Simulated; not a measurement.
**ClH5W: molecular dynamics**

Aim: follow the molecule's vibrations and see whether its bonds hold. The start is relaxed first. Runs: 250 steps of 0.5 fs under a Langevin thermostat, set from 300 K to 75 K by a schedule; 40 steps of 2 fs under a Langevin thermostat at 300 K.

All numbers below are computed with an electronic-structure code (RKS BHLYP-D4/def2-SVP).

**1. The system as given**

Bond lengths: W1–Cl2 2.390 Å, W1–H3 1.720 Å, W1–H4 1.720 Å, W1–H5 1.720 Å, W1–H6 1.720 Å, W1–H7 1.720 Å. Angles (14 of 15 angles, heavy atoms first): Cl2–W1–H3 90.0°, Cl2–W1–H4 90.0°, Cl2–W1–H5 90.0°, Cl2–W1–H6 90.0°, Cl2–W1–H7 180.0°, H3–W1–H4 90.0°, H3–W1–H5 180.0°, H3–W1–H6 90.0°, H3–W1–H7 90.0°, H4–W1–H5 90.0°, H4–W1–H6 180.0°, H4–W1–H7 90.0°, H5–W1–H6 90.0°, H5–W1–H7 90.0°.

Coordinates:

```xyz
7

W     0.0000    0.0000    0.0000
Cl    0.0000    0.0000    2.3900
H     1.7200    0.0000    0.0000
H     0.0000    1.7200    0.0000
H    -1.7200    0.0000    0.0000
H     0.0000   -1.7200    0.0000
H     0.0000    0.0000   -1.7200
```

**2. Relaxing the start**

input.yaml

```yaml
crystal:
  periodic: [false, false, false]
  atoms:
    - { symbol: W, position_ang: [0.0, 0.0, 0.0] }
    - { symbol: Cl, position_ang: [0.0, 0.0, 2.39] }
    - { symbol: H, position_ang: [1.72, 0.0, 0.0] }
    - { symbol: H, position_ang: [0.0, 1.72, 0.0] }
    - { symbol: H, position_ang: [-1.72, 0.0, 0.0] }
    - { symbol: H, position_ang: [0.0, -1.72, 0.0] }
    - { symbol: H, position_ang: [0.0, 0.0, -1.72] }
basis:
  gaussian: { orbitals: def2-SVP }
hamiltonian:
  xc: { name: BHLYP }
  dispersion: d4
relax:
  f_tol: 0.02
  max_steps: 40
output:
  orbitals: {}
```

On the command line:

```sh
$ dft run input.yaml --threads 1 --pin off --max-ram 2048MiB --backend cpu --events-out ev --progress --plain --runs-dir out
```

Output, cut to the lines that bear on the results:

```text
Warning: RAYON_NUM_THREADS=1 ignored (pool sized by the plan → 1); use --threads N
[...]
Functional definition: BHLYP
[...]
801 factors; integrals over basis functions are off by at most 2.3e-4 eV
[...]
mean field -14414.84349418 eV, -529.7357276792 hartree, gradient 4.7e-5 eV, S^2 0.000000; 2 other end points of the search recorded, 0 dependent functions left out
[...]
reference -14414.84369199 eV, -529.7357349487 hartree; 18, 18 occupied and 57, 57 virtual orbitals, 801 factors
relax step   1: F+E_penalty+E_count = -14415.05031303 eV  Δ(F+E_penalty+E_count) = +0.000e0 eV  max|allowed force component| = 8.375e0 eV/Å  Δτ_max = 0.0000 Å  (69 SCF iters, accepted)
[...]
relax step   7: F+E_penalty+E_count = -14419.88176712 eV  Δ(F+E_penalty+E_count) = -4.050e-3 eV  max|allowed force component| = 2.344e-2 eV/Å  Δτ_max = 0.0163 Å  (34 SCF iters, accepted)
[...]
relax step   8: F+E_penalty+E_count = -14419.88185598 eV  Δ(F+E_penalty+E_count) = -8.886e-5 eV  max|allowed force component| = 3.924e-3 eV/Å  Δτ_max = 0.0027 Å  (29 SCF iters, accepted)
801 factors; integrals over basis functions are off by at most 7.9e-4 eV
[...]
mean field -14419.68289058 eV, -529.9135722168 hartree, gradient 1.1e-5 eV, S^2 0.000000; 1 other end points of the search recorded, 0 dependent functions left out
[...]
reference -14419.68307397 eV, -529.9135789562 hartree; 18, 18 occupied and 57, 57 virtual orbitals, 801 factors
Total energy: -14419.88203937 eV, -529.9208907997 hartree
Atom 0 at    -0.000000    -0.000000     0.510023 Å, force    -0.000000    -0.000000     0.003924 eV/Å
Atom 1 at     0.000000    -0.000000     2.849735 Å, force     0.000000     0.000000    -0.000046 eV/Å
Atom 2 at     1.413187     0.000000    -0.380891 Å, force    -0.000092    -0.000000    -0.000601 eV/Å
Atom 3 at     0.000000     1.413187    -0.380891 Å, force    -0.000000    -0.000092    -0.000601 eV/Å
Atom 4 at    -1.413187     0.000000    -0.380891 Å, force     0.000092     0.000000    -0.000601 eV/Å
Atom 5 at     0.000000    -1.413187    -0.380891 Å, force     0.000000     0.000092    -0.000601 eV/Å
Atom 6 at    -0.000000     0.000000    -1.166192 Å, force    -0.000000     0.000000    -0.001475 eV/Å
Dipole moment:     0.000000    -0.000000    -0.066439 e Å
```

Wall time 32 s (1 thread of Arm Neoverse V1, shared host); peak memory 0.14 GiB.

The steps of the relaxation:

```
step  energy from step 1 (eV)  largest force component (eV/Å)
   1                   0.0000                          8.3748
   2                  -1.8505                          2.4657
   3                  -3.1204                          4.0084
   4                  -4.1729                          2.5358
   5                  -4.7328                          1.3595
   6                  -4.8274                          0.3092
   7                  -4.8315                          0.0234
   8                  -4.8315                          0.0039
```

Step 1 is the start.

After: Bond lengths: W1–Cl2 2.340 Å, W1–H3 1.671 Å, W1–H4 1.671 Å, W1–H5 1.671 Å, W1–H6 1.671 Å, W1–H7 1.676 Å. Angles (14 of 15 angles, heavy atoms first): Cl2–W1–H3 122.2°, Cl2–W1–H4 122.2°, Cl2–W1–H5 122.2°, Cl2–W1–H6 122.2°, Cl2–W1–H7 180.0°, H3–W1–H4 73.5°, H3–W1–H5 115.5°, H3–W1–H6 73.5°, H3–W1–H7 57.8°, H4–W1–H5 73.5°, H4–W1–H6 115.5°, H4–W1–H7 57.8°, H5–W1–H6 73.5°, H5–W1–H7 57.8°.

**3. Run 1**

250 steps of 0.5 fs under a Langevin thermostat, set from 300 K to 75 K by a schedule, from the relaxed start.

input.yaml

```yaml
crystal:
  periodic: [false, false, false]
  atoms:
    - { symbol: W, position_ang: [0.0, 0.0, 0.510023] }
    - { symbol: Cl, position_ang: [0.0, 0.0, 2.849735] }
    - { symbol: H, position_ang: [1.413187, 0.0, -0.380891] }
    - { symbol: H, position_ang: [0.0, 1.413187, -0.380891] }
    - { symbol: H, position_ang: [-1.413187, 0.0, -0.380891] }
    - { symbol: H, position_ang: [0.0, -1.413187, -0.380891] }
    - { symbol: H, position_ang: [0.0, 0.0, -1.166192] }
basis:
  gaussian: { orbitals: def2-SVP }
hamiltonian:
  xc: { name: BHLYP }
  dispersion: d4
md:
  timestep: 0.5
  n_steps: 250
  ensemble: nvt_langevin
  temperature: 300.0
  initial_velocities: maxwell_boltzmann
  seed: 707323
  friction: 0.005
  temperature_schedule:
    - { n_steps: 62, end_temperature: 300.0 }
    - { n_steps: 188, end_temperature: 75.0 }
```

On the command line:

```sh
$ dft run input.yaml --threads 1 --pin off --max-ram 2048MiB --backend cpu --events-out ev --progress --plain --runs-dir out
```

Output, cut to the lines that bear on the results:

```text
Warning: RAYON_NUM_THREADS=1 ignored (pool sized by the plan → 1); use --threads N
[...]
[... 1 set-up line as earlier in the session ...]
[...]
805 factors; integrals over basis functions are off by at most 3.3e-4 eV
[...]
mean field -14419.68289146 eV, -529.9135722489 hartree, gradient 7.6e-5 eV, S^2 0.000000; 0 other end points of the search recorded, 0 dependent functions left out
[...]
reference -14419.68307484 eV, -529.9135789883 hartree; 18, 18 occupied and 57, 57 virtual orbitals, 805 factors
md step     0: t =     0.00 fs  T =   257.1 K (target 300.0 K)  F+E_penalty+E_count = -14419.88185686 eV  E_kin = 0.232668 eV  (30 SCF iters)
[...]
md step    19: t =     9.50 fs  T =   144.4 K (target 300.0 K)  F+E_penalty+E_count = -14419.73209671 eV  E_kin = 0.130631 eV  (39 SCF iters, 9 dispersion substeps)
[...]
md step    38: t =    19.00 fs  T =   174.0 K (target 300.0 K)  F+E_penalty+E_count = -14419.76185417 eV  E_kin = 0.157479 eV  (36 SCF iters, 9 dispersion substeps)
[...]
md step    57: t =    28.50 fs  T =   136.7 K (target 300.0 K)  F+E_penalty+E_count = -14419.72481879 eV  E_kin = 0.123656 eV  (38 SCF iters, 9 dispersion substeps)
[...]
md step    74: t =    37.00 fs  T =   266.9 K (target 286.2 K)  F+E_penalty+E_count = -14419.82044570 eV  E_kin = 0.241537 eV  (37 SCF iters, 9 dispersion substeps)
md step    75: t =    37.50 fs  T =   291.8 K (target 285.0 K)  F+E_penalty+E_count = -14419.84461004 eV  E_kin = 0.263992 eV  (37 SCF iters, 9 dispersion substeps)
```

**4. The output, continued: dynamics from the start**

Output, continued, cut to the lines that bear on the results:

```text
md step    76: t =    38.00 fs  T =   296.8 K (target 283.8 K)  F+E_penalty+E_count = -14419.85994259 eV  E_kin = 0.268589 eV  (37 SCF iters, 9 dispersion substeps)
[...]
md step   100: t =    50.00 fs  T =   237.7 K (target 255.1 K)  F+E_penalty+E_count = -14419.76146285 eV  E_kin = 0.215065 eV  (39 SCF iters, 9 dispersion substeps)
[...]
md step   124: t =    62.00 fs  T =   366.3 K (target 226.4 K)  F+E_penalty+E_count = -14419.92739094 eV  E_kin = 0.331462 eV  (38 SCF iters, 11 dispersion substeps)
[...]
md step   148: t =    74.00 fs  T =   291.4 K (target 197.7 K)  F+E_penalty+E_count = -14419.89656442 eV  E_kin = 0.263633 eV  (38 SCF iters, 11 dispersion substeps)
[...]
md step   170: t =    85.00 fs  T =   297.0 K (target 171.3 K)  F+E_penalty+E_count = -14419.93840922 eV  E_kin = 0.268724 eV  (38 SCF iters, 11 dispersion substeps)
md step   171: t =    85.50 fs  T =   285.9 K (target 170.1 K)  F+E_penalty+E_count = -14419.93313883 eV  E_kin = 0.258689 eV  (36 SCF iters, 11 dispersion substeps)
```

**5. The log goes on: dynamics from the start**

Output, continued, cut to the lines that bear on the results:

```text
md step   172: t =    86.00 fs  T =   277.9 K (target 168.9 K)  F+E_penalty+E_count = -14419.92796673 eV  E_kin = 0.251424 eV  (37 SCF iters, 11 dispersion substeps)
[...]
md step   191: t =    95.50 fs  T =   529.0 K (target 146.2 K)  F+E_penalty+E_count = -14420.17187202 eV  E_kin = 0.478624 eV  (31 SCF iters, 11 dispersion substeps)
[...]
md step   210: t =   105.00 fs  T =   641.6 K (target 123.5 K)  F+E_penalty+E_count = -14420.34689415 eV  E_kin = 0.580514 eV  (36 SCF iters, 13 dispersion substeps)
[...]
md step   229: t =   114.50 fs  T =   526.1 K (target 100.7 K)  F+E_penalty+E_count = -14420.29796615 eV  E_kin = 0.476053 eV  (36 SCF iters, 13 dispersion substeps)
[...]
md step   248: t =   124.00 fs  T =   256.0 K (target 78.0 K)  F+E_penalty+E_count = -14420.07133748 eV  E_kin = 0.231617 eV  (38 SCF iters, 13 dispersion substeps)
[...]
md step   250: t =   125.00 fs  T =   212.8 K (target 75.6 K)  F+E_penalty+E_count = -14420.04804161 eV  E_kin = 0.192566 eV  (32 SCF iters, 13 dispersion substeps)
Total energy: -14420.04822250 eV, -529.9269979171 hartree
Atom 0 at     0.021990     0.045746     0.580474 Å, force    -1.248497     2.172007    -1.001031 eV/Å
Atom 1 at    -0.250973    -0.395022     2.765500 Å, force    -0.050498    -0.870064     0.834699 eV/Å
Atom 2 at     1.592819     0.320373    -0.005829 Å, force    -0.015389    -0.040909     0.302851 eV/Å
Atom 3 at    -0.737986     1.581094     0.764892 Å, force     0.634949    -0.475097    -0.224624 eV/Å
Atom 4 at    -0.990948    -1.000146    -0.277137 Å, force     0.563203    -0.151347     0.527080 eV/Å
Atom 5 at     0.490260    -0.365702    -0.956806 Å, force     0.063368    -0.630823    -0.619769 eV/Å
Atom 6 at    -1.181410     0.404409    -0.525095 Å, force     0.052863    -0.003767     0.180795 eV/Å
Dipole moment:     0.104971    -0.015108    -0.009696 e Å
```

Run time: 15 min. Hardware: 1 thread of Arm Neoverse V1, shared host; peak memory 0.14 GiB.

**6. Frames and traces**

The trajectory, every 13 steps (energies from step 0):

```
time (fs)  T (K)  potential energy change (meV/atom)
      0.0    257                                 0.0
      6.5    184                                15.5
     13.0    160                                20.4
     19.5    172                                18.1
     26.0    118                                22.0
     32.5    200                                15.1
     39.0    319                                 3.4
     45.5    314                                 2.9
     52.0    333                                 2.8
     58.5    298                                 4.5
     65.0    285                                 2.7
     71.5    317                                -3.2
     78.0    312                                -9.6
     84.5    305                                -8.6
     91.0    377                               -19.5
     97.5    638                               -59.3
    104.0    642                               -65.6
    110.5    564                               -60.5
    117.0    422                               -50.1
    123.5    272                               -28.8
    125.0    213                               -23.7
```

time (fs), T (K) and a bar:
```
      0.0        257 #########
      5.5        139 ###
     11.0        110 #
     16.5        271 #########
     21.5        209 ######
     27.0         88 
     32.5        200 ######
     38.0        297 ###########
     43.5        198 ######
     49.0        225 #######
     54.5        387 ###############
     60.0        358 ##############
     65.0        285 ##########
     70.5        357 ##############
     76.0        337 #############
     81.5        236 #######
     87.0        272 #########
     92.5        421 #################
     98.0        684 ##############################
    103.5        655 #############################
    108.5        635 ############################
    114.0        533 ######################
    119.5        361 ##############
    125.0        213 ######
```

(Part 1 of 2 ends here.)
